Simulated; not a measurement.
# Tl3Co: one candidate structure, part 2 of 3

Aim: relax Tl3Co from this start, Cu3Au (L1_2) type (Pm-3m, No. 221), and see where it ends.

DFT PBE, scalar-relativistic, plane waves, PAW. Earlier steps stand in the parts before.

**3. Relaxing cell and atoms**

input.yaml reads:

```yaml
crystal:
  lattice:
    - [4.5644105437, 0.0, 0.0]
    - [0.0, 4.5644105437, 0.0]
    - [0.0, 0.0, 4.5644105437]
  atoms:
    - { symbol: Tl, position: [0.0, 0.5, 0.5] }
    - { symbol: Tl, position: [0.5, 0.0, 0.5] }
    - { symbol: Tl, position: [0.5, 0.5, 0.0] }
    - { symbol: Co, position: [0.0, 0.0, 0.0], spin: 2.01 }
basis:
  ecutwfc: 420
kpoints:
  mp_grid: { grid: [10, 10, 10] }
hamiltonian:
  xc: pbe
scf:
  occupations: { method: gaussian, width: 0.1 }
output:
  forces: true
  stress: true
  eigenvalues: true
  populations: true
magnetization:
  spin_polarized: true
relax:
  adjacent_minimum: "off"
  f_tol: 0.01
  max_steps: 80
  cell: { stress_tol: 0.05 }
```

The run is started by

```sh
> dft run input.yaml --threads 1 --pin off --max-ram 2560MiB --backend cpu --events-out ev --progress --plain --runs-dir out
```

Output:

```text
Warning: RAYON_NUM_THREADS=1 ignored (pool sized by the plan → 1); use --threads N
Engine: dft, aarch64-unknown-linux-gnu
Pseudopotentials: kind: paw
Pseudopotential: Tl, paw, valence charge 13, recommended cutoff 420 eV (normal), Tl.paw
Pseudopotential: Co, paw, valence charge 17, recommended cutoff 420 eV (normal), Co.paw
Functional definition: PBE
  parameter kappa = 0.804
  parameter beta = 0.06672455060314922
  exchange = pbe_x(kappa = kappa, mu = beta*pi^2/3)
  correlation = pbe_c(beta = beta)
Crystal: 4 atoms, lattice volume = 95.094 Å³
Basis set: ecut = 420 eV, 1863 PW (Γ), exchange–correlation on 64×64×64 points (8 copies of the dense FFT grid, shifted against one another)
Bands: 35, of which v1, the nominal top of the filled ones, is band 28 counted from 1 (27 counted from 0)
Symmetry: 48 space group operations
Space group: Pm-3m (ITA 221), of the structure as read, at distance tolerance 4.6e-5 Å
Magnetic group: BNS 221.92 (UNI 1594), of the structure as read, at distance tolerance 4.6e-5 Å
k-points: 56 of 1000
Non-local potential: Tl, projectors of the file, l = 0: 2, l = 1: 2, l = 2: 2, l = 3: 1
Non-local potential: Co, projectors of the file, l = 0: 3, l = 1: 2, l = 2: 3, l = 3: 1
PAW form: soft (Blöchl's): semilocal exchange-correlation on the pseudo side does not see the compensation charge
PAW one-centre angular grid: Tl, 590 points (default); XC on 64 Gauss nodes
PAW one-centre angular grid: Co, 590 points (default); XC on 64 Gauss nodes
Initial density: superposition of atomic densities (chi_scale 0.1, normalization cell)
Starting moments: Σ|m| = 2.01 μB on 1 of 4 sites
Initial wavefunctions: pseudopotential atomic-orbital guess
Functional: x = pbe(κ = 0.804, μ = 0.2195149727645171), c = pbe(β = 0.06672455060314922)
SCF iter   1: F=—  HF=-39454.895712 eV  |F-HF|=—  |Δ(HF+E_count)|=         —  Δρ=2.57e-2 (↑2.57e-2 ↓2.22e-2)  dr2=2.49e0  dr2_m=1.65e-2  M=1.794 μB ∫|m|=2.056 μB  β_m=0.30  ethr=3.10e-3  ⟨swp⟩=6.9  Hψ=15515  notcnv=0
Mixer restart at iter 1: flushing history
preconditioner: auto → Kerker (q_TF=auto, 2.498 Å⁻¹)  [metal: Δε(μ)=0.001 eV  Ē_g=11.097 eV  σ=0.100 eV  W_gap=0.01  n_scr=26 (ndim 8)  ℏωp=26.4 eV  f_vac=0.000  D(μ)=8.53/eV (n_scr^D=92)]
spin=Collinear: Kerker preconditioning applied to the charge; magnetization (m = ρ↑ − ρ↓) channel mixes plain (no charge-response kernel on spin).
SCF iter   2: F=—  HF=-39455.650114 eV  |F-HF|=—  |Δ(HF+E_count)|=   7.54e-1  Δρ=1.23e-2 (↑9.66e-3 ↓1.23e-2)  dr2=8.32e-1  dr2_m=1.07e-2  M=1.770 μB ∫|m|=2.066 μB  β_m=0.41  ethr=3.10e-3  ⟨swp⟩=2.0  Hψ=6063  notcnv=0  defer=141
SCF iter   3: F=—  HF=-39456.011573 eV  |F-HF|=—  |Δ(HF+E_count)|=   3.61e-1  Δρ=1.30e-2 (↑5.18e-3 ↓1.30e-2)  dr2=5.25e-1  dr2_m=2.23e-2  M=1.654 μB ∫|m|=2.010 μB  β_m=0.41  ethr=1.49e-3  ⟨swp⟩=2.0  Hψ=5323  notcnv=0  defer=148
SCF iter   4: F=—  HF=-39456.120989 eV  |F-HF|=—  |Δ(HF+E_count)|=   1.09e-1  Δρ=8.24e-3 (↑8.24e-3 ↓4.57e-3)  dr2=6.44e-2  dr2_m=1.56e-2  M=1.576 μB ∫|m|=1.973 μB  β_m=0.67  ethr=9.38e-4  ⟨swp⟩=2.9  Hψ=5594  notcnv=0  defer=150
SCF iter   5: F=—  HF=-39456.113692 eV  |F-HF|=—  |Δ(HF+E_count)|=         —  Δρ=6.05e-3 (↑2.11e-3 ↓6.05e-3)  dr2=3.58e-2  dr2_m=4.01e-3  M=1.630 μB ∫|m|=2.005 μB  β_m=0.67  ethr=1.15e-4  ⟨swp⟩=2.0  Hψ=6141  notcnv=0  defer=147
Mixer restart at iter 5: flushing history
SCF iter   6: F=—  HF=-39456.127463 eV  |F-HF|=—  |Δ(HF+E_count)|=   1.38e-2  Δρ=3.53e-3 (↑3.53e-3 ↓1.61e-3)  dr2=8.92e-3  dr2_m=1.51e-3  M=1.637 μB ∫|m|=2.007 μB  β_m=0.60  ethr=6.39e-5  ⟨swp⟩=2.0  Hψ=7648  notcnv=0  defer=149
SCF iter   7: F=—  HF=-39456.121580 eV  |F-HF|=—  |Δ(HF+E_count)|=   5.88e-3  Δρ=3.71e-3 (↑4.01e-4 ↓3.71e-3)  dr2=1.17e-2  dr2_m=2.70e-3  M=1.666 μB ∫|m|=2.034 μB  β_m=0.52  ethr=1.59e-5  ⟨swp⟩=2.0  Hψ=8302  notcnv=0  defer=149
SCF iter   8: F=—  HF=-39456.122539 eV  |F-HF|=—  |Δ(HF+E_count)|=   9.59e-4  Δρ=4.69e-4 (↑4.69e-4 ↓4.03e-4)  dr2=1.20e-4  dr2_m=8.06e-5  M=1.669 μB ∫|m|=2.035 μB  β_m=0.69  ethr=1.59e-5  ⟨swp⟩=2.0  Hψ=4744  notcnv=0  defer=149
SCF iter   9: F=—  HF=-39456.122546 eV  |F-HF|=—  |Δ(HF+E_count)|=   7.15e-6  Δρ=2.71e-4 (↑2.71e-4 ↓2.33e-4)  dr2=9.77e-5  dr2_m=6.19e-6  M=1.670 μB ∫|m|=2.036 μB  β_m=0.85  ethr=2.14e-7  ⟨swp⟩=2.0  Hψ=4714  notcnv=0  defer=149
SCF iter  10: F=—  HF=-39456.122541 eV  |F-HF|=—  |Δ(HF+E_count)|=   4.89e-6  Δρ=6.34e-5 (↑5.76e-5 ↓6.34e-5)  dr2=2.30e-6  dr2_m=2.31e-6  M=1.672 μB ∫|m|=2.037 μB  β_m=0.87  ethr=1.74e-7  ⟨swp⟩=2.0  Hψ=7070  notcnv=0  defer=149
SCF iter  11: F=—  HF=-39456.122541 eV  |F-HF|=—  |Δ(HF+E_count)|=   2.84e-7  Δρ=8.04e-6 (↑7.22e-6 ↓8.04e-6)  dr2=2.65e-7  dr2_m=4.42e-10  M=1.673 μB ∫|m|=2.038 μB  β_m=0.93  ethr=4.11e-9  ⟨swp⟩=2.0  Hψ=7032  notcnv=0  defer=149
SCF iter  12: F=—  HF=-39456.122541 eV  |F-HF|=—  |Δ(HF+E_count)|=   3.10e-9  Δρ=3.70e-6 (↑2.68e-6 ↓3.70e-6)  dr2=4.67e-8  dr2_m=6.66e-10  M=1.673 μB ∫|m|=2.038 μB  β_m=0.96  ethr=4.74e-10  ⟨swp⟩=1.2  Hψ=3967  notcnv=0  defer=149
SCF iter  13: F=—  HF=-39456.122541 eV  |F-HF|=—  |Δ(HF+E_count)|=  8.44e-10  Δρ=5.08e-6 (↑8.85e-7 ↓5.08e-6)  dr2=2.84e-8  dr2_m=4.17e-9  M=1.673 μB ∫|m|=2.038 μB  β_m=0.98  ethr=8.34e-11  ⟨swp⟩=2.2  Hψ=5213  notcnv=0  defer=149
SCF iter  14: F=-39456.122541 eV  HF=-39456.122541 eV  |F-HF|=7.88e-8  |Δ(HF+E_count)|=   5.07e-9  Δρ=8.91e-6 (↑1.31e-6 ↓8.91e-6)  dr2=9.18e-8  dr2_m=1.32e-8  M=1.673 μB ∫|m|=2.038 μB  ethr=5.07e-11  ⟨swp⟩=7.1  Hψ=12372  notcnv=0
SCF 1 converged in 14 iterations: F = -39456.122541 eV  dr2 = 9.18e-8
relax step   1: F+E_penalty+E_count = -39456.12254123 eV  Δ(F+E_penalty+E_count) = +0.000e0 eV  max|allowed force component| = 6.068e-29 eV/Å  Δτ_max = 0.0000 Å  P = +1.668 GPa  Ω = 95.094 Å³  (14 SCF iters, dr2 threshold 1.00e-7 eV, accepted)
Crystal: 4 atoms, lattice volume = 99.043 Å³
Basis set: ecut = 420 eV, 1935 PW (Γ), exchange–correlation on 64×64×64 points (8 copies of the dense FFT grid, shifted against one another)
Initial density: handed on by an earlier stage of this run
Starting moments: Σ|m| = 2.01 μB on 1 of 4 sites; this step starts from the density that it was given
Initial wavefunctions: those handed on with the density
iter 1 solved again at ethr=3.16e-5 eV; its pass at ethr=3.10e-3 eV (dr2=1.77e-2 eV) is discarded
SCF iter   1: F=—  HF=-39456.141858 eV  |F-HF|=—  |Δ(HF+E_count)|=         —  Δρ=4.19e-3 (↑1.72e-3 ↓4.19e-3)  dr2=1.73e-2  dr2_m=7.27e-3  M=1.732 μB ∫|m|=2.112 μB  β_m=0.30  ethr=3.16e-5  ⟨swp⟩=1.0  Hψ=18177  notcnv=0
preconditioner: auto → Kerker (q_TF=auto, 2.481 Å⁻¹)  [metal: Δε(μ)=0.007 eV  Ē_g=11.448 eV  σ=0.100 eV  W_gap=0.04  n_scr=26 (ndim 8)  ℏωp=25.9 eV  f_vac=0.000  D(μ)=5.26/eV (n_scr^D=56)]
spin=Collinear: Kerker preconditioning applied to the charge; magnetization (m = ρ↑ − ρ↓) channel mixes plain (no charge-response kernel on spin).
SCF iter   2: F=—  HF=-39456.142757 eV  |F-HF|=—  |Δ(HF+E_count)|=   8.99e-4  Δρ=2.42e-3 (↑1.94e-3 ↓2.42e-3)  dr2=7.27e-3  dr2_m=3.79e-3  M=1.732 μB ∫|m|=2.110 μB  β_m=0.56  ethr=3.09e-5  ⟨swp⟩=2.0  Hψ=4267  notcnv=0
SCF iter   3: F=—  HF=-39456.141898 eV  |F-HF|=—  |Δ(HF+E_count)|=   8.59e-4  Δρ=1.95e-3 (↑4.18e-4 ↓1.95e-3)  dr2=6.49e-3  dr2_m=5.91e-4  M=1.743 μB ∫|m|=2.120 μB  β_m=0.50  ethr=1.30e-5  ⟨swp⟩=2.0  Hψ=4706  notcnv=0
SCF iter   4: F=—  HF=-39456.140896 eV  |F-HF|=—  |Δ(HF+E_count)|=   1.00e-3  Δρ=7.60e-4 (↑2.12e-4 ↓7.60e-4)  dr2=3.33e-4  dr2_m=1.36e-4  M=1.735 μB ∫|m|=2.112 μB  β_m=0.75  ethr=1.16e-5  ⟨swp⟩=2.0  Hψ=4573  notcnv=0
SCF iter   5: F=—  HF=-39456.141212 eV  |F-HF|=—  |Δ(HF+E_count)|=   3.15e-4  Δρ=5.22e-4 (↑1.10e-4 ↓5.22e-4)  dr2=2.28e-4  dr2_m=4.57e-5  M=1.726 μB ∫|m|=2.105 μB  β_m=0.88  ethr=5.95e-7  ⟨swp⟩=2.0  Hψ=4552  notcnv=0
SCF iter   6: F=—  HF=-39456.141237 eV  |F-HF|=—  |Δ(HF+E_count)|=   2.55e-5  Δρ=1.95e-4 (↑6.02e-5 ↓1.95e-4)  dr2=5.15e-5  dr2_m=4.69e-6  M=1.724 μB ∫|m|=2.104 μB  β_m=0.94  ethr=4.06e-7  ⟨swp⟩=2.0  Hψ=7105  notcnv=0
SCF iter   7: F=—  HF=-39456.141240 eV  |F-HF|=—  |Δ(HF+E_count)|=   2.96e-6  Δρ=1.06e-4 (↑5.26e-5 ↓1.06e-4)  dr2=1.94e-5  dr2_m=7.12e-7  M=1.724 μB ∫|m|=2.104 μB  β_m=0.97  ethr=9.20e-8  ⟨swp⟩=1.0  Hψ=4121  notcnv=0
SCF iter   8: F=—  HF=-39456.141239 eV  |F-HF|=—  |Δ(HF+E_count)|=   1.42e-6  Δρ=8.84e-6 (↑5.64e-6 ↓8.84e-6)  dr2=4.72e-8  dr2_m=4.18e-8  M=1.723 μB ∫|m|=2.103 μB  β_m=0.98  ethr=3.46e-8  ⟨swp⟩=2.0  Hψ=4454  notcnv=0
SCF iter   9: F=-39456.141239 eV  HF=-39456.141239 eV  |F-HF|=1.60e-8  |Δ(HF+E_count)|=   7.92e-9  Δρ=3.17e-6 (↑1.81e-6 ↓3.17e-6)  dr2=2.26e-8  dr2_m=4.69e-10  M=1.723 μB ∫|m|=2.103 μB  ethr=8.43e-11  ⟨swp⟩=1.7  Hψ=12069  notcnv=0
SCF 2 converged in 9 iterations: F = -39456.141239 eV  dr2 = 2.26e-8
relax step   2: F+E_penalty+E_count = -39456.14123869 eV  Δ(F+E_penalty+E_count) = -1.870e-2 eV  max|allowed force component| = 3.507e-29 eV/Å  Δτ_max = 0.0000 Å  P = +0.042 GPa  Ω = 99.043 Å³  energy of the carried Pulay correction = -1.541e-3 eV  (9 SCF iters, dr2 threshold 4.00e-7 eV, accepted)
Initial wavefunctions: pseudopotential atomic-orbital guess (no wavefunctions were taken with the density)
iter 1 solved again at ethr=4.42e-8 eV; its pass at ethr=3.10e-3 eV (dr2=2.48e-5 eV) is discarded
SCF iter   1: F=—  HF=-39456.141067 eV  |F-HF|=—  |Δ(HF+E_count)|=         —  Δρ=2.34e-4 (↑2.27e-4 ↓2.34e-4)  dr2=9.14e-6  dr2_m=5.09e-6  M=1.724 μB ∫|m|=2.103 μB  β_m=0.65  ethr=4.42e-8  ⟨swp⟩=3.4  Hψ=26599  notcnv=0
preconditioner: auto → Kerker (q_TF=auto, 2.351 Å⁻¹)  [metal: Δε(μ)=0.014 eV  Ē_g=11.414 eV  σ=0.100 eV  W_gap=0.08  n_scr=18 (ndim 8)  ℏωp=25.9 eV  f_vac=0.000  D(μ)=5.30/eV (n_scr^D=56)]
spin=Collinear: Kerker preconditioning applied to the charge; magnetization (m = ρ↑ − ρ↓) channel mixes plain (no charge-response kernel on spin).
SCF iter   2: F=—  HF=-39456.142628 eV  |F-HF|=—  |Δ(HF+E_count)|=   1.56e-3  Δρ=8.24e-5 (↑8.05e-5 ↓8.24e-5)  dr2=8.89e-7  dr2_m=7.44e-7  M=1.724 μB ∫|m|=2.103 μB  β_m=0.64  ethr=1.63e-8  ⟨swp⟩=2.1  Hψ=5193  notcnv=0
SCF iter   3: F=—  HF=-39456.142853 eV  |F-HF|=—  |Δ(HF+E_count)|=   2.26e-4  Δρ=9.35e-6 (↑9.35e-6 ↓4.37e-6)  dr2=4.45e-8  dr2_m=2.09e-8  M=1.724 μB ∫|m|=2.103 μB  β_m=0.58  ethr=1.59e-9  ⟨swp⟩=2.2  Hψ=6467  notcnv=0
SCF iter   4: F=—  HF=-39456.142853 eV  |F-HF|=—  |Δ(HF+E_count)|=   2.05e-7  Δρ=8.25e-6 (↑3.81e-6 ↓8.25e-6)  dr2=5.81e-8  dr2_m=8.13e-9  M=1.724 μB ∫|m|=2.103 μB  β_m=0.79  ethr=7.95e-11  ⟨swp⟩=2.0  Hψ=7133  notcnv=0
SCF iter   5: F=—  HF=-39456.142854 eV  |F-HF|=—  |Δ(HF+E_count)|=   2.83e-7  Δρ=9.25e-6 (↑1.22e-6 ↓9.25e-6)  dr2=7.38e-8  dr2_m=2.23e-8  M=1.724 μB ∫|m|=2.103 μB  β_m=0.90  ethr=7.95e-11  ⟨swp⟩=2.0  Hψ=7087  notcnv=0
SCF iter   6: F=—  HF=-39456.142854 eV  |F-HF|=—  |Δ(HF+E_count)|=   1.39e-7  Δρ=4.28e-6 (↑2.02e-6 ↓4.28e-6)  dr2=1.46e-8  dr2_m=8.44e-9  M=1.724 μB ∫|m|=2.103 μB  β_m=0.95  ethr=7.95e-11  ⟨swp⟩=2.0  Hψ=7144  notcnv=0
SCF iter   7: F=—  HF=-39456.142854 eV  |F-HF|=—  |Δ(HF+E_count)|=   2.51e-8  Δρ=1.03e-6 (↑4.18e-7 ↓1.03e-6)  dr2=2.05e-9  dr2_m=1.06e-10  M=1.724 μB ∫|m|=2.103 μB  β_m=0.97  ethr=2.61e-11  ⟨swp⟩=2.1  Hψ=5990  notcnv=0
SCF iter   8: F=—  HF=-39456.142785 eV  |F-HF|=—  |Δ(HF+E_count)|=   6.88e-5  Δρ=1.04e-6 (↑8.90e-7 ↓1.04e-6)  dr2=1.41e-9  dr2_m=5.87e-10  M=1.724 μB ∫|m|=2.103 μB  β_m=0.82  ethr=3.67e-12  ⟨swp⟩=2.7  Hψ=7526  notcnv=0
SCF iter   9: F=—  HF=-39456.142785 eV  |F-HF|=—  |Δ(HF+E_count)|=   1.23e-9  Δρ=8.27e-7 (↑6.53e-7 ↓8.27e-7)  dr2=9.06e-10  dr2_m=3.26e-10  M=1.724 μB ∫|m|=2.103 μB  β_m=0.91  ethr=2.52e-12  ⟨swp⟩=2.0  Hψ=4467  notcnv=0
SCF iter  10: F=—  HF=-39456.142785 eV  |F-HF|=—  |Δ(HF+E_count)|=   2.35e-9  Δρ=3.55e-7 (↑1.82e-7 ↓3.55e-7)  dr2=1.41e-10  dr2_m=5.15e-11  M=1.724 μB ∫|m|=2.103 μB  β_m=0.96  ethr=1.62e-12  ⟨swp⟩=2.3  Hψ=6345  notcnv=0
SCF iter  11: F=—  HF=-39456.142785 eV  |F-HF|=—  |Δ(HF+E_count)|=  2.69e-10  Δρ=4.65e-8 (↑3.14e-8 ↓4.65e-8)  dr2=3.94e-12  dr2_m=2.29e-13  M=1.724 μB ∫|m|=2.103 μB  β_m=0.98  ethr=1.00e-12  ⟨swp⟩=2.0  Hψ=5089  notcnv=0
SCF iter  12: F=-39456.142785 eV  HF=-39456.142785 eV  |F-HF|=1.46e-11  |Δ(HF+E_count)|=  2.18e-11  Δρ=4.34e-8 (↑1.21e-8 ↓4.34e-8)  dr2=2.43e-12  dr2_m=5.69e-13  M=1.724 μB ∫|m|=2.103 μB  ethr=1.00e-12  ⟨swp⟩=2.8  Hψ=11799  notcnv=0
SCF 3 converged in 12 iterations: F = -39456.142785 eV  dr2 = 2.43e-12
relax step   3: F+E_penalty+E_count = -39456.14278508 eV  Δ(F+E_penalty+E_count) = -1.546e-3 eV  max|allowed force component| = 1.072e-29 eV/Å  Δτ_max = 0.0000 Å  P = +0.044 GPa  Ω = 99.043 Å³  stress off target by 4.37e-2 GPa  SCF on the basis re-selected at this cell (its energy is not comparable with the rows above)  (12 SCF iters)
basis re-selected at this cell: Δ(F+E_penalty+E_count) = -1.546e-3 eV, ΔP = +0.002 GPa vs the last step (what re-selecting the basis moved, of the pressure what is left beyond the Pulay correction that the steps carried, after the strain that the cell walked since its last selection, with what the two solves' SCF thresholds leave and, on support functions, any second-order correction that the steps lacked; it is no measure of the basis error at this ecutwfc). This SCF's stress stands 4.37e-2 GPa from its target on what of the cell is left free (relax.cell.stress_tol is 5.00e-2 GPa) and its largest allowed force component is 1.07e-29 eV/Å (relax.f_tol is 1.00e-2 eV/Å): within both
SCF converged after 12 iterations
Magnetization: 1.7236 μB (28.8618 up, 27.1382 down)
Absolute magnetization: 2.1004 μB (∫|ρ↑−ρ↓|, with the PAW one-centre terms)
Spin contamination: 0.1942 ħ² per cell (⟨S²⟩ above its minimum at these occupations)
Per-site moments (μB) at R_I (Å): [(-0.018866774261604838, 1.349533401751795), (-0.01886677426160537, 1.349533401751795), (-0.018866774261605455, 1.349533401751795), (1.876915618869062, 1.349533401751795)]
Free energy (F): -39456.142785 eV
Harris-Foulkes:  -39456.142785 eV  (|F-HF|=1.46e-11)
Internal energy: -39456.116262 eV  (E = F + TS)
E sigma→0 (E₀):  -39456.129524 eV
Entropy (-TS):   -0.026523 eV (-6.631 meV/atom)
Fermi energy:    11.019326 eV
--- Per-component energies (eV) ---
  E_band       = -317.352448
  E_kinetic    = 1450.788042
  E_local      = -6414.578336  (includes V_loc(G=0)·N_el)
  E_nonlocal   = 1419.453162
  E_hartree    = 2588.537341
  E_xc         = -846.272745
  E_vxc        = -625.271705  (∫ρ·V_xc dr)
  E_paw        = -32018.364161  (= ΣΔE_a)
  E_vpaw       = -1324.818369  (= ΣTr[D̂ρ^β])
  E_aug_tail   = 0.000168  (compensation charges beyond the density's cutoff)
  E_ewald      = -5635.679733
  E_smearing   = -0.026523  (= −TS)
  E_closure    = 0.000000  (closes the sum)
  Σ components = -39456.142785   (vs F -39456.142785, Δ=0.00e0)
--- Forces (eV/Å), atoms counted from 1 ---
  atom   1  Tl     0.00000000    -0.00000000    -0.00000000
  atom   2  Tl     0.00000000     0.00000000    -0.00000000
  atom   3  Tl     0.00000000     0.00000000     0.00000000
  atom   4  Co    -0.00000000     0.00000000    -0.00000000
  max |Σ_I F_I| component: 1.01e-29 eV/Å
--- Stress (GPa, compression-positive) ---
        0.043681      -0.000000       0.000000
        0.000000       0.043681       0.000000
        0.000000       0.000000       0.043681
  P = ⅓ Tr σ = 0.0437 GPa (0.437 kbar)
--- Band table (eV; the first three rows and the last of 112) ---
  k-point 0 ↑: bands = ["-84.5196", "-47.8393", "-47.8393", "-47.8393", "-1.1300", "-1.0169", "-1.0169", "-1.0169", "-0.6984", "-0.6984", "-0.3090", "-0.3090", "-0.3090", "-0.1811", "-0.1811", "0.0695", "0.1222", "0.1222", "0.1222", "1.0315", "7.6727", "7.6727", "8.9465", "8.9465", "8.9465", "9.5980", "9.5980", "9.5980", "9.8966", "9.8966", "12.1732", "16.0878", "16.0878", "16.0878", "16.6107"]
  k-point 1 ↑: bands = ["-84.5196", "-47.8393", "-47.8393", "-47.8393", "-1.1079", "-1.0121", "-0.9951", "-0.9951", "-0.6932", "-0.6799", "-0.3141", "-0.3105", "-0.3105", "-0.1972", "-0.1805", "0.0554", "0.0889", "0.0889", "0.1222", "1.1043", "7.1100", "7.7083", "8.8833", "8.8833", "8.9457", "9.4426", "9.7623", "9.7623", "9.8477", "10.4301", "12.5205", "15.7851", "15.8918", "15.8918", "16.2431"]
  k-point 2 ↑: bands = ["-84.5196", "-47.8393", "-47.8393", "-47.8393", "-1.0459", "-0.9993", "-0.9313", "-0.9313", "-0.6797", "-0.6275", "-0.3277", "-0.3159", "-0.3159", "-0.2452", "-0.1794", "-0.0039", "-0.0039", "0.0147", "0.1223", "1.3249", "6.0526", "7.8128", "8.7780", "8.7780", "8.9437", "9.4107", "9.7057", "10.1658", "10.1658", "10.9102", "13.6037", "15.1805", "15.1805", "15.1963", "15.5216"]
  k-point 55 ↓: bands = ["-82.4496", "-45.8106", "-45.8106", "-45.8106", "-0.9125", "-0.9125", "-0.9125", "-0.8005", "-0.6579", "-0.6579", "-0.6579", "-0.3197", "-0.3197", "-0.3197", "-0.2073", "-0.2073", "0.0575", "0.0575", "0.0575", "5.7143", "5.7143", "5.7143", "7.6293", "8.5854", "8.5854", "8.5854", "10.6338", "10.6338", "11.1197", "11.4045", "11.4045", "11.4045", "20.4248", "20.4248", "21.0345"]
--- Relaxed structure (2 steps of the walk, 2 accepted, 1 SCFs on fresh bases) ---
  F+E_penalty+E_count = -39456.14278508 eV   max|allowed force component| = 1.072e-29 eV/Å   (the final SCF, on the basis selected at the relaxed cell)
  cell:  # Å, volume = 99.0431 Å³
    - [4.626735611231242, 9.027796614315168e-34, 2.5679065925163143e-34]
    - [-1.2438297557500897e-34, 4.626735611231242, 0.0]
    - [2.5679065925163143e-34, 0.0, 4.626735611231242]
  atoms:
    - { symbol: Tl, position: [2.197629908830603e-36, 0.5, 0.5] }
    - { symbol: Tl, position: [0.5, -1.098814954415673e-37, 0.5] }
    - { symbol: Tl, position: [0.5, 0.5, -1.4284594407398884e-36] }
    - { symbol: Co, position: [-2.593203292420106e-35, 1.098814954415299e-37, 2.0877484133890687e-36] }
--- Löwdin populations: 4 sites ---
  site symbol       q [e]    m [muB]
     0     Tl     13.1698    -0.0523
     1     Tl     13.1698    -0.0523
     2     Tl     13.1698    -0.0523
     3     Co     16.3593     1.8881
  spilling = 0.002347 (of n_electrons = 56.000000)
```

It took 97 s on 1 thread of Arm Neoverse V1, shared host; peak memory 0.56 GiB.

Step by step:

| step | energy from step 1 (eV/cell) | largest force component (eV/Å) | pressure (GPa) | volume (Å³) |
| --- | --- | --- | --- | --- |
| 1 | 0.0000 | 0.0000 | 1.67 | 95.09 |
| 2 | -0.0187 | 0.0000 | 0.04 | 99.04 |
| 3 | -0.0202 | 0.0000 | 0.04 | 99.04 |

Step 1 is the start. Step 3 repeats the geometry before it on a plane-wave basis chosen anew for that cell, so its energy need not be comparable with the rows above.

|  | before | after | change |
| --- | --- | --- | --- |
| a (Å) | 4.564 | 4.627 | +1.4 % |
| b (Å) | 4.564 | 4.627 | +1.4 % |
| c (Å) | 4.564 | 4.627 | +1.4 % |
| volume (Å³/atom) | 23.77 | 24.76 | +4.2 % |
| shortest distance (Å) | 3.228 | 3.272 | +1.4 % |
| space group (0.01 Å) | Pm-3m | Pm-3m | same |

Forces and stress were held to the start's 48 operations: a distortion of lower symmetry was not tested.

Site by site:

```tsv
atom	moment in the atom's sphere (μB)	Löwdin electrons
Tl1	-0.02	13.17
Tl2	-0.02	13.17
Tl3	-0.02	13.17
Co4	1.88	16.36
```

(Continued in part 3 of 3.)
